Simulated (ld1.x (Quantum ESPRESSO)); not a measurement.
# A TM potential for Mo, from input to tests

Task: generate the file, and judge it by its errors in other configurations, its logarithmic derivatives, its ghosts and its cutoff.

Method: ld1.x (Quantum ESPRESSO) 7.5, PBEsol, scalar-relativistic.

## 1. Starting point

Typed settings, in words:

| Property | Result |
| --- | --- |
| element | molybdenum (Mo, Z = 42) |
| type | norm-conserving Troullier–Martins (Kleinman–Bylander form) |
| frozen core | [Kr] |
| valence charge | 6 |
| reference configuration | 4d5 5s0.5 5p0 (charge +0.5) |
| partial waves | 5s (bound): rc 3.10 bohr; 4d (bound): rc 2.10 bohr; 5p (bound, empty): rc 2.75 bohr |
| local potential | the p channel |
| core correction | not asked for |

The nodes and maxima of the atom's own shells, from an earlier all-electron run, set the scale for the radii.

All-electron outer shells of the reference configuration (PBEsol, scalar-relativistic, ld1.x):

```csv
shell,level (eV),outermost node (bohr),outermost maximum (bohr)
4s,-67.52,0.51,0.99
4p,-41.69,0.52,1.08
4d,-6.96,0.53,1.38
5s,-6.88,1.34,2.86
5p,-3.31,1.54,3.71
```

## 2. Generating the potential

Mo.in

```
 &input
   title='Mo', zed=42., rel=1, dft='PBESOL', iswitch=3,
   config='[Kr] 4d5 5s0.5 5p0',
   nld=3, rlderiv=3.35, eminld=-3.0, emaxld=5.0, deld=0.02
 /
 &inputp
   pseudotype=2, tm=.true., lloc=1,
   nlcc=.false.,
   file_pseudopw='Mo.UPF', file_wfcaegen='ae.wfc', file_wfcncgen='nc.wfc', file_beta='beta', file_chi='chi'
 /
3
5S  1  0   0.50   0.00  3.10  3.10  0.0
4D  3  2   5.00   0.00  2.10  2.10  0.0
5P  2  1   0.00   0.00  2.75  2.75  0.0
 &test
   configts(1)='4d5 5s0.5 5p0'
 /
```

Started as:

```
ld1.x < Mo.in > Mo.out
```

Output in Mo.out (without the banner and most projector matrices):

```text
     Program LD1 v.7.5
     --------------------------- All-electron run ----------------------------

     Mo
     scalar relativistic calculation

     atomic number is 42.00
     dft =PBESOL   lsd =0 sic =0 latt =0  beta=0.20 tr2=1.0E-14
     Exchange-correlation= PBESOL
                           (   1   4  10   8   0   0   0)
     mesh =1229 r(mesh) = 100.71859 a.u. xmin = -7.00 dx = 0.01250
     1 Ry =  13.60569312 eV, c = 137.03599908

     n l     nl                  e(Ry)          e(Ha)          e(eV)
     1 0     1S 1( 2.00)     -1456.2642      -728.1321    -19813.4838
     2 0     2S 1( 2.00)      -205.8862      -102.9431     -2801.2247
     2 1     2P 1( 6.00)      -184.1208       -92.0604     -2505.0908
     3 0     3S 1( 2.00)       -35.2183       -17.6092      -479.1699
     3 1     3P 1( 6.00)       -28.0871       -14.0436      -382.1451
     4 0     4S 1( 2.00)        -4.9626        -2.4813       -67.5196
     4 1     4P 1( 6.00)        -3.0645        -1.5322       -41.6940
     3 2     3D 1(10.00)       -16.4752        -8.2376      -224.1572
     4 2     4D 1( 5.00)        -0.5113        -0.2556        -6.9563
     5 0     5S 1( 0.50)        -0.5056        -0.2528        -6.8796
     5 1     5P 1( 0.00)        -0.2433        -0.1217        -3.3105

     final scf error:  1.3E-15 reached in  27 iterations

     Etot =   -8092.675935 Ry,   -4046.337967 Ha, -110106.465315 eV

     Ekin =    8343.585270 Ry,    4171.792635 Ha,  113520.260725 eV
     Encl =  -19498.710411 Ry,   -9749.355205 Ha, -265293.470143 eV
     Eh   =    3304.818756 Ry,    1652.409378 Ha,   44964.349826 eV
     Exc  =    -242.369550 Ry,    -121.184775 Ha,   -3297.605723 eV

     normalization and overlap integrals

     s(1S/1S) =  1.000000  <r> =   0.0352  <r2> =    0.0017  r(max) =   0.0229
     s(2S/2S) =  1.000000  <r> =   0.1538  <r2> =    0.0279  r(max) =   0.1303
     s(2P/2P) =  1.000000  <r> =   0.1340  <r2> =    0.0219  r(max) =   0.1041
     s(3S/3S) =  1.000000  <r> =   0.4292  <r2> =    0.2110  r(max) =   0.3819
     s(3P/3P) =  1.000000  <r> =   0.4308  <r2> =    0.2161  r(max) =   0.3771
     s(4S/4S) =  1.000000  <r> =   1.1078  <r2> =    1.3925  r(max) =   0.9874
     s(4P/4P) =  1.000000  <r> =   1.2386  <r2> =    1.7624  r(max) =   1.0777
     s(3D/3D) =  1.000000  <r> =   0.4154  <r2> =    0.2076  r(max) =   0.3206
     s(4D/4D) =  1.000000  <r> =   1.9425  <r2> =    4.6935  r(max) =   1.3838
     s(5S/5S) =  1.000000  <r> =   3.3881  <r2> =   13.1032  r(max) =   2.8572
     s(5P/5P) =  1.000000  <r> =   4.5742  <r2> =   24.1739  r(max) =   3.7148

     ------------------------ End of All-electron run ------------------------

     --------------------- Generating NC pseudopotential ---------------------

      Generating local pot.: lloc=1, matching radius rcloc =   2.7500

      Wfc   5S  rcut= 3.118  Using Troullier-Martins method

      Wfc   4D  rcut= 2.090  Using Troullier-Martins method

     ------------------- End of pseudopotential generation -------------------

     [... the all-electron block is printed once more ...]


     Computing logarithmic derivative in   3.34043
     Message from routine run_pseudo:
     Warning: convergence not achieved
     Computing logarithmic derivative in   3.34043
     Computing the partial wave expansion
     R is outside the sphere for l=    0 j= 0.00
       no projector for channel:   1
     R is outside the sphere for l=    2 j= 0.00

     ---------------------- Testing the pseudopotential ----------------------

     Mo
     scalar relativistic calculation

     atomic number is 42.00   valence charge is  6.00
     dft =PBESOL   lsd =0 sic =0 latt =0  beta=0.20 tr2=1.0E-14
     mesh =1229 r(mesh) = 100.71859 xmin = -7.00 dx = 0.01250

     n l     nl             e AE (Ry)        e PS (Ry)    De AE-PS (Ry)
     3 2     4D   1( 5.00)       -0.51128       -0.51128        0.00000
     1 0     5S   1( 0.50)       -0.50564       -0.50564        0.00000
     2 1     5P   1( 0.00)       -0.24332       -0.24332       -0.00000

     eps = 1.5E-10  iter =201

     Etot =   -8092.675935 Ry,   -4046.337967 Ha, -110106.465315 eV
     Etotps =   -15.154993 Ry,      -7.577497 Ha,    -206.194188 eV

     Ekin =      18.156016 Ry,       9.078008 Ha,     247.025180 eV
     Encl =     -27.215316 Ry,     -13.607658 Ha,    -370.283237 eV
     Ehrt =      13.393432 Ry,       6.696716 Ha,     182.226925 eV
     Ecxc =      -3.482255 Ry,      -1.741128 Ha,     -47.378498 eV
     Epseu=     -16.006870 Ry,      -8.003435 Ha,    -217.784559 eV

     ---------------------- End of pseudopotential test ----------------------
```

Wall time 3.3 s (1 thread of Neoverse-V1, shared host). This counts the later configuration tests of the new file too.

Partial waves on a coarse radial grid (AE all-electron, PS pseudo):

```
r (bohr)    4d AE   4d PS    5s AE   5s PS
   0.155  -0.2438  0.0065  -0.0512  0.0152
   0.310  -0.3294  0.0485   0.1771  0.0312
   0.465  -0.1148  0.1449   0.0480  0.0488
   0.620   0.1696  0.2885  -0.1584  0.0688
   0.775   0.4117  0.4504  -0.2721  0.0922
   0.930   0.5824  0.5946  -0.2752  0.1201
   1.085   0.6854  0.6956  -0.2000  0.1533
   1.240   0.7354  0.7469  -0.0840  0.1925
   1.395   0.7480  0.7571   0.0451  0.2382
   1.550   0.7361  0.7408   0.1701  0.2897
   1.705   0.7091  0.7105   0.2817  0.3457
   1.860   0.6733  0.6734   0.3763  0.4036
   2.015   0.6330  0.6330   0.4528  0.4598
   2.170   0.5910  0.5910   0.5121  0.5106
   2.325   0.5491  0.5491   0.5557  0.5525
   2.480   0.5082  0.5082   0.5856  0.5834
   2.635   0.4691  0.4691   0.6036  0.6027
   2.790   0.4320  0.4320   0.6117  0.6115
   2.945   0.3971  0.3971   0.6114  0.6114
   3.100   0.3644  0.3644   0.6044  0.6044
   3.255   0.3339  0.3339   0.5918  0.5918
   3.410   0.3055  0.3055   0.5750  0.5750
   3.565   0.2793  0.2793   0.5548  0.5548
   3.720   0.2550  0.2550   0.5321  0.5321
   3.875   0.2326  0.2326   0.5078  0.5078
   4.030   0.2120  0.2120   0.4823  0.4823
```

[end of part 1 of 2]
